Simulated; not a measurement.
# CsSn3: candidate structures

2 trial structures of CsSn3 are relaxed, then compared.

Method: DFT PBE, scalar-relativistic, plane waves, PAW.

## (1) Starting point

The structure is cubic, space group Pm-3m (No. 221). The conventional cell has a = 5.419 Å, b = 5.419 Å, c = 5.419 Å, α = 90.00°, β = 90.00°, γ = 90.00°. Cs (site symmetry m-3m) is surrounded by 12 Sn at 3.83 Å. Around Sn (site symmetry 4/mmm) lie 4 Cs at 3.83 Å and 8 Sn at 3.83 Å.

Structure file:

```
CELL_PARAMETERS angstrom
5.41859 0.00000 0.00000
0.00000 5.41859 0.00000
0.00000 0.00000 5.41859
ATOMIC_POSITIONS crystal
Cs 0.00000 0.00000 0.00000
Sn 0.00000 0.50000 0.50000
Sn 0.50000 0.00000 0.50000
Sn 0.50000 0.50000 0.00000
```

This is candidate A: Cu3Au (L1_2) type (Pm-3m, No. 221).

## (2) A first look at the start (candidate A)

File input.yaml:

```yaml
crystal:
  lattice:
    - [5.4185885509, 0.0, 0.0]
    - [0.0, 5.4185885509, 0.0]
    - [0.0, 0.0, 5.4185885509]
  atoms:
    - { symbol: Cs, position: [0.0, 0.0, 0.0] }
    - { symbol: Sn, position: [0.0, 0.5, 0.5] }
    - { symbol: Sn, position: [0.5, 0.0, 0.5] }
    - { symbol: Sn, position: [0.5, 0.5, 0.0] }
basis:
  ecutwfc: 420
kpoints:
  mp_grid: { grid: [4, 4, 4] }
hamiltonian:
  xc: pbe
scf:
  occupations: { method: gaussian, width: 0.1 }
  lower_state_search: "off"
output:
  forces: true
  stress: true
  eigenvalues: true
```

Command:

```bash
> dft run input.yaml --threads 1 --pin off --max-ram 2560MiB --backend cpu --events-out ev --progress --plain --runs-dir out
```

The log of the run, shortened:

```text
[...]
SCF converged after 7 iterations
Free energy (F): -23742.341925 eV
[...]
E sigma→0 (E₀):  -23742.336422 eV
Entropy (-TS):   -0.011007 eV (-2.752 meV/atom)
Fermi energy:    6.718700 eV
[...]
--- Forces (eV/Å), atoms counted from 1 ---
  atom   1  Cs    -0.00000000     0.00000000     0.00000000
  atom   2  Sn     0.00000000     0.00000000     0.00000000
  atom   3  Sn     0.00000000    -0.00000000    -0.00000000
  atom   4  Sn     0.00000000     0.00000000    -0.00000000
[...]
--- Stress (GPa, compression-positive) ---
       -3.178331       0.000000      -0.000000
        0.000000      -3.178331       0.000000
        0.000000       0.000000      -3.178331
  P = ⅓ Tr σ = -3.1783 GPa (-31.783 kbar)
--- Band table (eV; the first three rows and the last of 10) ---
[...]
```

It took 4.2 s on 1 thread of Arm Neoverse V2, shared host; peak memory 0.39 GiB.

The probe gives pressure -3.2 GPa, largest force 0.00 eV/Å, gap on this mesh none (metal). The gap decides the next run's mesh: 8×8×8 points.

## (3) The relaxation (candidate A)

Edit input.yaml of step 2 so:

```diff
@@ -13,3 +13,3 @@
 kpoints:
-  mp_grid: { grid: [4, 4, 4] }
+  mp_grid: { grid: [8, 8, 8] }
 hamiltonian:
@@ -18,3 +18,2 @@
   occupations: { method: gaussian, width: 0.1 }
-  lower_state_search: "off"
 output:
@@ -23 +22,6 @@
   eigenvalues: true
+relax:
+  adjacent_minimum: "off"
+  f_tol: 0.01
+  max_steps: 80
+  cell: { stress_tol: 0.05 }
```

Command:

```bash
> dft run input.yaml --threads 1 --pin off --max-ram 2560MiB --backend cpu --events-out ev --progress --plain --runs-dir out
```

The log of the run:

```text
Warning: RAYON_NUM_THREADS=1 ignored (pool sized by the plan → 1); use --threads N
Engine: dft, aarch64-unknown-linux-gnu
Pseudopotentials: kind: paw
Pseudopotential: Cs, paw, valence charge 9, recommended cutoff 420 eV (normal), Cs.paw
Pseudopotential: Sn, paw, valence charge 14, recommended cutoff 420 eV (normal), Sn.paw
Functional definition: PBE
  parameter kappa = 0.804
  parameter beta = 0.06672455060314922
  exchange = pbe_x(kappa = kappa, mu = beta*pi^2/3)
  correlation = pbe_c(beta = beta)
Crystal: 4 atoms, lattice volume = 159.096 Å³
Basis set: ecut = 420 eV, 3071 PW (Γ), exchange–correlation on 80×80×80 points (8 copies of the dense FFT grid, shifted against one another)
Bands: 31, of which v1, the nominal top of the filled ones, is band 26 counted from 1 (25 counted from 0)
Symmetry: 48 space group operations
Space group: Pm-3m (ITA 221), of the structure as read, at distance tolerance 5.4e-5 Å
k-points: 35 of 512
Non-local potential: Cs, projectors of the file, l = 0: 3, l = 1: 2, l = 2: 2, l = 3: 2
Non-local potential: Sn, projectors of the file, l = 0: 2, l = 1: 2, l = 2: 2, l = 3: 2
PAW form: soft (Blöchl's): semilocal exchange-correlation on the pseudo side does not see the compensation charge
PAW one-centre angular grid: Cs, 194 points (default); XC on 64 Gauss nodes
PAW one-centre angular grid: Sn, 590 points (default); XC on 64 Gauss nodes
Initial density: superposition of atomic densities (neutral atoms: chi_scale 0, normalization atom), corrected by the library's trained network
Initial wavefunctions: pseudopotential atomic-orbital guess
Functional: x = pbe(κ = 0.804, μ = 0.2195149727645171), c = pbe(β = 0.06672455060314922)
SCF iter   1: F=—  HF=-23742.323825 eV  |F-HF|=—  |Δ(HF+E_count)|=         —  Δρ=1.83e-3  dr2=1.25e-2  ethr=1.77e-3  ⟨swp⟩=7.1  Hψ=4910  notcnv=0
preconditioner: auto → Kerker (q_TF=auto, 2.257 Å⁻¹)  [metal: Δε(μ)=0.055 eV  Ē_g=7.012 eV  σ=0.100 eV  W_gap=0.29  n_scr=26 (ndim 8)  ℏωp=12.8 eV  f_vac=0.000  D(μ)=3.32/eV (n_scr^D=18)]
SCF iter   2: F=—  HF=-23742.320682 eV  |F-HF|=—  |Δ(HF+E_count)|=   3.14e-3  Δρ=1.17e-3  dr2=5.67e-3  ethr=2.44e-5  ⟨swp⟩=2.0  Hψ=2143  notcnv=0
SCF iter   3: F=—  HF=-23742.319670 eV  |F-HF|=—  |Δ(HF+E_count)|=   1.01e-3  Δρ=6.34e-4  dr2=1.10e-3  ethr=1.11e-5  ⟨swp⟩=2.3  Hψ=1955  notcnv=0
SCF iter   4: F=—  HF=-23742.319281 eV  |F-HF|=—  |Δ(HF+E_count)|=   3.90e-4  Δρ=3.24e-4  dr2=1.85e-4  ethr=2.15e-6  ⟨swp⟩=3.0  Hψ=2087  notcnv=0
SCF iter   5: F=—  HF=-23742.319264 eV  |F-HF|=—  |Δ(HF+E_count)|=   1.70e-5  Δρ=1.21e-4  dr2=2.10e-5  ethr=3.63e-7  ⟨swp⟩=2.0  Hψ=1908  notcnv=0
SCF iter   6: F=—  HF=-23742.319253 eV  |F-HF|=—  |Δ(HF+E_count)|=   1.11e-5  Δρ=2.20e-5  dr2=1.84e-6  ethr=4.12e-8  ⟨swp⟩=2.0  Hψ=1905  notcnv=0
SCF iter   7: F=—  HF=-23742.319253 eV  |F-HF|=—  |Δ(HF+E_count)|=   3.39e-7  Δρ=1.26e-5  dr2=2.67e-7  ethr=3.60e-9  ⟨swp⟩=2.0  Hψ=1909  notcnv=0
SCF iter   8: F=-23742.319253 eV  HF=-23742.319253 eV  |F-HF|=6.54e-8  |Δ(HF+E_count)|=   7.85e-8  Δρ=6.13e-6  dr2=5.48e-8  ethr=1.96e-10  ⟨swp⟩=9.3  Hψ=5036  notcnv=0
SCF 1 converged in 8 iterations: F = -23742.319253 eV  dr2 = 5.48e-8
relax step   1: F+E_penalty+E_count = -23742.31925276 eV  Δ(F+E_penalty+E_count) = +0.000e0 eV  max|allowed force component| = 2.356e-28 eV/Å  Δτ_max = 0.0000 Å  P = -2.911 GPa  Ω = 159.096 Å³  (8 SCF iters, dr2 threshold 1.00e-7 eV, accepted)
Crystal: 4 atoms, lattice volume = 145.972 Å³
Basis set: ecut = 420 eV, 2897 PW (Γ), exchange–correlation on 80×80×80 points (8 copies of the dense FFT grid, shifted against one another)
Initial density: handed on by an earlier stage of this run
Initial wavefunctions: those handed on with the density
iter 1 solved again at ethr=2.07e-5 eV; its pass at ethr=3.10e-3 eV (dr2=1.06e-2 eV) is discarded
SCF iter   1: F=—  HF=-23742.515765 eV  |F-HF|=—  |Δ(HF+E_count)|=         —  Δρ=1.48e-3  dr2=1.20e-2  ethr=2.07e-5  ⟨swp⟩=2.1  Hψ=6677  notcnv=0
preconditioner: auto → Kerker (q_TF=auto, 2.290 Å⁻¹)  [metal: Δε(μ)=0.017 eV  Ē_g=17.351 eV  σ=0.100 eV  W_gap=0.10  n_scr=26 (ndim 8)  ℏωp=21.9 eV  f_vac=0.000  D(μ)=4.21/eV (n_scr^D=26)]
SCF iter   2: F=—  HF=-23742.513664 eV  |F-HF|=—  |Δ(HF+E_count)|=   2.10e-3  Δρ=1.05e-3  dr2=6.47e-3  ethr=2.07e-5  ⟨swp⟩=1.0  Hψ=1085  notcnv=0
SCF iter   3: F=—  HF=-23742.511528 eV  |F-HF|=—  |Δ(HF+E_count)|=   2.14e-3  Δρ=2.97e-4  dr2=3.80e-4  ethr=1.27e-5  ⟨swp⟩=2.0  Hψ=1310  notcnv=0
SCF iter   4: F=—  HF=-23742.511458 eV  |F-HF|=—  |Δ(HF+E_count)|=   7.07e-5  Δρ=1.43e-4  dr2=5.12e-5  ethr=7.45e-7  ⟨swp⟩=2.1  Hψ=1566  notcnv=0
SCF iter   5: F=—  HF=-23742.511460 eV  |F-HF|=—  |Δ(HF+E_count)|=   2.00e-6  Δρ=2.74e-5  dr2=1.93e-6  ethr=1.00e-7  ⟨swp⟩=2.0  Hψ=1529  notcnv=0
SCF iter   6: F=-23742.511460 eV  HF=-23742.511460 eV  |F-HF|=4.24e-9  |Δ(HF+E_count)|=   4.01e-7  Δρ=6.29e-6  dr2=9.24e-8  ethr=7.84e-10  ⟨swp⟩=7.8  Hψ=5504  notcnv=0
SCF 2 converged in 6 iterations: F = -23742.511460 eV  dr2 = 9.24e-8
relax step   2: F+E_penalty+E_count = -23742.51145991 eV  Δ(F+E_penalty+E_count) = -1.922e-1 eV  max|allowed force component| = 1.568e-29 eV/Å  Δτ_max = 0.0000 Å  P = -1.644 GPa  Ω = 145.972 Å³  energy of the carried Pulay correction = +9.879e-4 eV  (6 SCF iters, dr2 threshold 4.00e-7 eV, accepted)
Crystal: 4 atoms, lattice volume = 131.884 Å³
Basis set: ecut = 420 eV, 2553 PW (Γ), exchange–correlation on 80×80×80 points (8 copies of the dense FFT grid, shifted against one another)
iter 1 solved again at ethr=3.35e-5 eV; its pass at ethr=3.10e-3 eV (dr2=1.71e-2 eV) is discarded
SCF iter   1: F=—  HF=-23742.569123 eV  |F-HF|=—  |Δ(HF+E_count)|=         —  Δρ=2.02e-3  dr2=1.85e-2  ethr=3.35e-5  ⟨swp⟩=2.0  Hψ=6599  notcnv=0
preconditioner: auto → Kerker (q_TF=auto, 2.329 Å⁻¹)  [metal: Δε(μ)=0.004 eV  Ē_g=17.581 eV  σ=0.100 eV  W_gap=0.02  n_scr=26 (ndim 8)  ℏωp=23.1 eV  f_vac=0.000  D(μ)=4.45/eV (n_scr^D=32)]
SCF iter   2: F=—  HF=-23742.565827 eV  |F-HF|=—  |Δ(HF+E_count)|=   3.30e-3  Δρ=1.41e-3  dr2=9.70e-3  ethr=3.35e-5  ⟨swp⟩=1.0  Hψ=1085  notcnv=0
SCF iter   3: F=—  HF=-23742.562648 eV  |F-HF|=—  |Δ(HF+E_count)|=   3.18e-3  Δρ=3.56e-4  dr2=4.57e-4  ethr=1.90e-5  ⟨swp⟩=2.0  Hψ=1310  notcnv=0
SCF iter   4: F=—  HF=-23742.562576 eV  |F-HF|=—  |Δ(HF+E_count)|=   7.15e-5  Δρ=1.67e-4  dr2=5.90e-5  ethr=8.95e-7  ⟨swp⟩=2.0  Hψ=1331  notcnv=0
SCF iter   5: F=—  HF=-23742.562580 eV  |F-HF|=—  |Δ(HF+E_count)|=   3.55e-6  Δρ=3.12e-5  dr2=2.09e-6  ethr=1.16e-7  ⟨swp⟩=2.0  Hψ=1420  notcnv=0
SCF iter   6: F=-23742.562580 eV  HF=-23742.562580 eV  |F-HF|=1.00e-8  |Δ(HF+E_count)|=   3.76e-7  Δρ=6.76e-6  dr2=8.51e-8  ethr=7.84e-10  ⟨swp⟩=7.9  Hψ=5531  notcnv=0
SCF 3 converged in 6 iterations: F = -23742.562580 eV  dr2 = 8.51e-8
relax step   3: F+E_penalty+E_count = -23742.56258005 eV  Δ(F+E_penalty+E_count) = -5.112e-2 eV  max|allowed force component| = 6.087e-29 eV/Å  Δτ_max = 0.0000 Å  P = +0.742 GPa  Ω = 131.884 Å³  energy of the carried Pulay correction = +2.204e-3 eV  (6 SCF iters, dr2 threshold 4.00e-7 eV, accepted)
Crystal: 4 atoms, lattice volume = 135.965 Å³
Basis set: ecut = 420 eV, 2601 PW (Γ), exchange–correlation on 80×80×80 points (8 copies of the dense FFT grid, shifted against one another)
iter 1 solved again at ethr=3.16e-6 eV; its pass at ethr=3.10e-3 eV (dr2=1.61e-3 eV) is discarded
SCF iter   1: F=—  HF=-23742.570733 eV  |F-HF|=—  |Δ(HF+E_count)|=         —  Δρ=6.34e-4  dr2=1.86e-3  ethr=3.16e-6  ⟨swp⟩=2.7  Hψ=6682  notcnv=0
preconditioner: auto → Kerker (q_TF=auto, 2.317 Å⁻¹)  [metal: Δε(μ)=0.046 eV  Ē_g=17.530 eV  σ=0.100 eV  W_gap=0.24  n_scr=26 (ndim 8)  ℏωp=22.7 eV  f_vac=0.000  D(μ)=4.30/eV (n_scr^D=26)]
SCF iter   2: F=—  HF=-23742.570412 eV  |F-HF|=—  |Δ(HF+E_count)|=   3.21e-4  Δρ=4.42e-4  dr2=9.84e-4  ethr=3.16e-6  ⟨swp⟩=1.0  Hψ=1085  notcnv=0
SCF iter   3: F=—  HF=-23742.570093 eV  |F-HF|=—  |Δ(HF+E_count)|=   3.20e-4  Δρ=1.14e-4  dr2=4.75e-5  ethr=1.93e-6  ⟨swp⟩=2.0  Hψ=1308  notcnv=0
SCF iter   4: F=—  HF=-23742.570086 eV  |F-HF|=—  |Δ(HF+E_count)|=   6.92e-6  Δρ=5.39e-5  dr2=6.80e-6  ethr=9.31e-8  ⟨swp⟩=2.1  Hψ=1363  notcnv=0
SCF iter   5: F=-23742.570086 eV  HF=-23742.570086 eV  |F-HF|=2.48e-8  |Δ(HF+E_count)|=   2.43e-7  Δρ=1.05e-5  dr2=2.63e-7  ethr=7.84e-10  ⟨swp⟩=5.5  Hψ=5481  notcnv=0
SCF 4 converged in 5 iterations: F = -23742.570086 eV  dr2 = 2.63e-7
relax step   4: F+E_penalty+E_count = -23742.57008582 eV  Δ(F+E_penalty+E_count) = -7.506e-3 eV  max|allowed force component| = 5.667e-29 eV/Å  Δτ_max = 0.0000 Å  P = -0.100 GPa  Ω = 135.965 Å³  energy of the carried Pulay correction = +1.833e-3 eV  (5 SCF iters, dr2 threshold 4.00e-7 eV, accepted)
Crystal: 4 atoms, lattice volume = 135.469 Å³
iter 1 solved again at ethr=5.28e-8 eV; its pass at ethr=3.10e-3 eV (dr2=2.69e-5 eV) is discarded
SCF iter   1: F=—  HF=-23742.570297 eV  |F-HF|=—  |Δ(HF+E_count)|=         —  Δρ=7.58e-5  dr2=2.44e-5  ethr=5.28e-8  ⟨swp⟩=3.1  Hψ=6268  notcnv=0
preconditioner: auto → Kerker (q_TF=auto, 2.318 Å⁻¹)  [metal: Δε(μ)=0.016 eV  Ē_g=17.534 eV  σ=0.100 eV  W_gap=0.09  n_scr=26 (ndim 8)  ℏωp=22.8 eV  f_vac=0.000  D(μ)=4.36/eV (n_scr^D=26)]
SCF iter   2: F=—  HF=-23742.570296 eV  |F-HF|=—  |Δ(HF+E_count)|=   5.86e-7  Δρ=5.26e-5  dr2=1.29e-5  ethr=4.78e-8  ⟨swp⟩=1.0  Hψ=1085  notcnv=0
SCF iter   3: F=—  HF=-23742.570292 eV  |F-HF|=—  |Δ(HF+E_count)|=   4.15e-6  Δρ=1.10e-5  dr2=4.19e-7  ethr=2.52e-8  ⟨swp⟩=2.0  Hψ=1309  notcnv=0
SCF iter   4: F=—  HF=-23742.570292 eV  |F-HF|=—  |Δ(HF+E_count)|=  1.89e-10  Δρ=5.46e-6  dr2=8.05e-8  ethr=8.22e-10  ⟨swp⟩=2.5  Hψ=1694  notcnv=0
SCF iter   5: F=-23742.570292 eV  HF=-23742.570292 eV  |F-HF|=1.83e-9  |Δ(HF+E_count)|=  7.20e-10  Δρ=1.17e-6  dr2=4.13e-9  ethr=4.86e-11  ⟨swp⟩=5.6  Hψ=4357  notcnv=0
SCF 5 converged in 5 iterations: F = -23742.570292 eV  dr2 = 4.13e-9
relax step   5: F+E_penalty+E_count = -23742.57029181 eV  Δ(F+E_penalty+E_count) = -2.060e-4 eV  max|allowed force component| = 9.493e-29 eV/Å  Δτ_max = 0.0000 Å  P = -0.005 GPa  Ω = 135.469 Å³  energy of the carried Pulay correction = +1.877e-3 eV  (5 SCF iters, dr2 threshold 2.48e-8 eV, accepted)
Basis set: ecut = 420 eV, 2601 PW (Γ), exchange–correlation on 72×72×72 points (8 copies of the dense FFT grid, shifted against one another)
Initial wavefunctions: pseudopotential atomic-orbital guess (no wavefunctions were taken with the density)
iter 1 solved again at ethr=3.51e-7 eV; its pass at ethr=3.10e-3 eV (dr2=1.79e-4 eV) is discarded
SCF iter   1: F=—  HF=-23742.568743 eV  |F-HF|=—  |Δ(HF+E_count)|=         —  Δρ=1.05e-4  dr2=2.20e-6  ethr=3.51e-7  ⟨swp⟩=3.1  Hψ=8166  notcnv=0
preconditioner: auto → Kerker (q_TF=auto, 2.318 Å⁻¹)  [metal: Δε(μ)=0.016 eV  Ē_g=17.535 eV  σ=0.100 eV  W_gap=0.09  n_scr=26 (ndim 8)  ℏωp=22.8 eV  f_vac=0.000  D(μ)=4.36/eV (n_scr^D=26)]
SCF iter   2: F=—  HF=-23742.568750 eV  |F-HF|=—  |Δ(HF+E_count)|=   6.79e-6  Δρ=5.28e-5  dr2=5.68e-7  ethr=4.31e-9  ⟨swp⟩=2.0  Hψ=1954  notcnv=0
SCF iter   3: F=—  HF=-23742.568751 eV  |F-HF|=—  |Δ(HF+E_count)|=   1.61e-6  Δρ=1.19e-5  dr2=5.85e-8  ethr=1.11e-9  ⟨swp⟩=2.0  Hψ=1938  notcnv=0
SCF iter   4: F=—  HF=-23742.568751 eV  |F-HF|=—  |Δ(HF+E_count)|=   7.15e-8  Δρ=8.37e-7  dr2=8.10e-10  ethr=1.15e-10  ⟨swp⟩=3.0  Hψ=2003  notcnv=0
SCF iter   5: F=—  HF=-23742.568751 eV  |F-HF|=—  |Δ(HF+E_count)|=  1.75e-10  Δρ=1.69e-7  dr2=1.16e-10  ethr=1.59e-12  ⟨swp⟩=2.7  Hψ=2004  notcnv=0
SCF iter   6: F=-23742.568751 eV  HF=-23742.568751 eV  |F-HF|=7.28e-12  |Δ(HF+E_count)|=  4.00e-11  Δρ=4.77e-8  dr2=8.95e-12  ethr=1.00e-12  ⟨swp⟩=6.0  Hψ=4461  notcnv=0
SCF 6 converged in 6 iterations: F = -23742.568751 eV  dr2 = 8.95e-12
relax step   6: F+E_penalty+E_count = -23742.56875144 eV  Δ(F+E_penalty+E_count) = +1.540e-3 eV  max|allowed force component| = 3.175e-29 eV/Å  Δτ_max = 0.0000 Å  P = -0.011 GPa  Ω = 135.469 Å³  stress off target by 1.14e-2 GPa  SCF on the basis re-selected at this cell (its energy is not comparable with the rows above)  (6 SCF iters)
basis re-selected at this cell: Δ(F+E_penalty+E_count) = +1.540e-3 eV, ΔP = -0.007 GPa vs the last step (what re-selecting the basis moved, of the pressure what is left beyond the Pulay correction that the steps carried, after the strain that the cell walked since its last selection, with what the two solves' SCF thresholds leave and, on support functions, any second-order correction that the steps lacked; it is no measure of the basis error at this ecutwfc). The dense FFT grid was sized anew with the basis: this SCF ran on 36×36×36 points, the steps before it on 40×40×40, so part of this shift can come from that change (see relax.cell in the input reference). This SCF's stress stands 1.14e-2 GPa from its target on what of the cell is left free (relax.cell.stress_tol is 5.00e-2 GPa) and its largest allowed force component is 3.18e-29 eV/Å (relax.f_tol is 1.00e-2 eV/Å): within both
SCF converged after 6 iterations
Free energy (F): -23742.568751 eV
Harris-Foulkes:  -23742.568751 eV  (|F-HF|=7.28e-12)
Internal energy: -23742.546966 eV  (E = F + TS)
E sigma→0 (E₀):  -23742.557859 eV
Entropy (-TS):   -0.021786 eV (-5.446 meV/atom)
Fermi energy:    8.195354 eV
--- Per-component energies (eV) ---
  E_band       = -356.897851
  E_kinetic    = 699.643508
  E_local      = -3189.899325  (includes V_loc(G=0)·N_el)
  E_nonlocal   = -67.989631
  E_hartree    = 1847.153731
  E_xc         = -1321.705906
  E_vxc        = -413.753858  (∫ρ·V_xc dr)
  E_paw        = -17471.071336  (= ΣΔE_a)
  E_vpaw       = -1079.206053  (= ΣTr[D̂ρ^β])
  E_aug_tail   = -0.000003  (compensation charges beyond the density's cutoff)
  E_ewald      = -4238.678003
  E_smearing   = -0.021786  (= −TS)
  E_closure    = 0.000000  (closes the sum)
  Σ components = -23742.568751   (vs F -23742.568751, Δ=0.00e0)
--- Forces (eV/Å), atoms counted from 1 ---
  atom   1  Cs    -0.00000000    -0.00000000     0.00000000
  atom   2  Sn     0.00000000     0.00000000     0.00000000
  atom   3  Sn     0.00000000     0.00000000     0.00000000
  atom   4  Sn     0.00000000     0.00000000     0.00000000
  max |Σ_I F_I| component: 7.76e-29 eV/Å
--- Stress (GPa, compression-positive) ---
       -0.011387      -0.000000      -0.000000
       -0.000000      -0.011387      -0.000000
       -0.000000      -0.000000      -0.011387
  P = ⅓ Tr σ = -0.0114 GPa (-0.114 kbar)
--- Band table (eV; the first three rows and the last of 35) ---
  k-point 0: bands = ["-13.1792", "-13.0607", "-13.0607", "-13.0607", "-13.0263", "-13.0263", "-13.0143", "-13.0143", "-13.0143", "-12.9885", "-12.9885", "-12.9662", "-12.9591", "-12.9503", "-12.9503", "-12.9503", "-0.4562", "-0.2128", "-0.2128", "-0.2128", "3.1327", "3.1327", "6.9138", "6.9138", "6.9138", "9.9966", "9.9966", "9.9966", "11.7503", "11.9222", "11.9222"]
  k-point 1: bands = ["-13.1723", "-13.0600", "-13.0569", "-13.0569", "-13.0261", "-13.0242", "-13.0149", "-13.0143", "-13.0143", "-12.9907", "-12.9884", "-12.9681", "-12.9621", "-12.9544", "-12.9544", "-12.9503", "-0.7054", "-0.2006", "-0.2006", "0.0773", "2.9936", "3.1659", "6.9178", "6.9178", "7.0637", "9.4478", "9.7349", "9.7349", "11.9008", "12.0483", "12.4250"]
  k-point 2: bands = ["-13.1534", "-13.0584", "-13.0464", "-13.0464", "-13.0257", "-13.0185", "-13.0166", "-13.0142", "-13.0142", "-13.0005", "-12.9883", "-12.9735", "-12.9672", "-12.9661", "-12.9661", "-12.9503", "-0.9836", "-0.1705", "-0.1705", "0.4968", "2.6176", "3.2511", "6.9139", "6.9139", "7.5237", "8.6540", "9.3487", "9.3487", "11.2781", "12.0632", "12.0632"]
  k-point 34: bands = ["-13.2398", "-13.0339", "-13.0339", "-13.0339", "-13.0326", "-13.0326", "-13.0326", "-13.0073", "-13.0073", "-12.9916", "-12.9916", "-12.9916", "-12.9612", "-12.9612", "-12.9612", "-12.8569", "-0.4454", "-0.4454", "-0.4454", "1.7819", "1.7819", "1.7819", "4.8521", "7.2626", "7.2626", "7.2626", "12.6319", "12.7980", "12.7980", "12.7980", "13.0306"]
--- Relaxed structure (5 steps of the walk, 5 accepted, 1 SCFs on fresh bases) ---
  F+E_penalty+E_count = -23742.56875144 eV   max|allowed force component| = 3.175e-29 eV/Å   (the final SCF, on the basis selected at the relaxed cell)
  cell:  # Å, volume = 135.4690 Å³
    - [5.13586218001463, 8.66668474974256e-34, 1.4123486258839729e-33]
    - [1.3802497934775187e-33, 5.13586218001463, 0.0]
    - [-2.567906592516312e-34, 0.0, 5.13586218001463]
  atoms:
    - { symbol: Cs, position: [4.6279972330125364e-35, 2.1473907158351923e-35, -1.2958392251422389e-35] }
    - { symbol: Sn, position: [8.330395018406314e-35, 0.49999999999999994, 0.49999999999999994] }
    - { symbol: Sn, position: [0.49999999999999994, -2.2954866272933374e-35, 0.49999999999999994] }
    - { symbol: Sn, position: [0.49999999999999994, 0.49999999999999994, 1.2217912693815264e-35] }
```

Run time: 68 s. Hardware: 1 thread of Arm Neoverse V2, shared host; peak memory 0.47 GiB.

Step by step:

```
step  E - E(step 1) (eV/cell)  largest force component (eV/Å)  pressure (GPa)  volume (Å³)
   1                   0.0000                          0.0000           -2.91       159.10
   2                  -0.1922                          0.0000           -1.64       145.97
   3                  -0.2433                          0.0000            0.74       131.88
   4                  -0.2508                          0.0000           -0.10       135.96
   5                  -0.2510                          0.0000            0.00       135.47
   6                  -0.2495                          0.0000           -0.01       135.47
```

Step 1 is the start. Step 6 repeats the geometry before it on a plane-wave basis chosen anew for that cell, so its energy need not be comparable with the rows above.

|  | before | after | change |
| --- | --- | --- | --- |
| a (Å) | 5.419 | 5.136 | -5.2 % |
| b (Å) | 5.419 | 5.136 | -5.2 % |
| c (Å) | 5.419 | 5.136 | -5.2 % |
| volume (Å³/atom) | 39.77 | 33.87 | -14.9 % |
| shortest distance (Å) | 3.832 | 3.632 | -5.2 % |
| space group (0.01 Å) | Pm-3m | Pm-3m | same |

Forces and stress were held to the start's 48 operations: a distortion of lower symmetry was not tested.

(Part 1 of 4 ends here.)
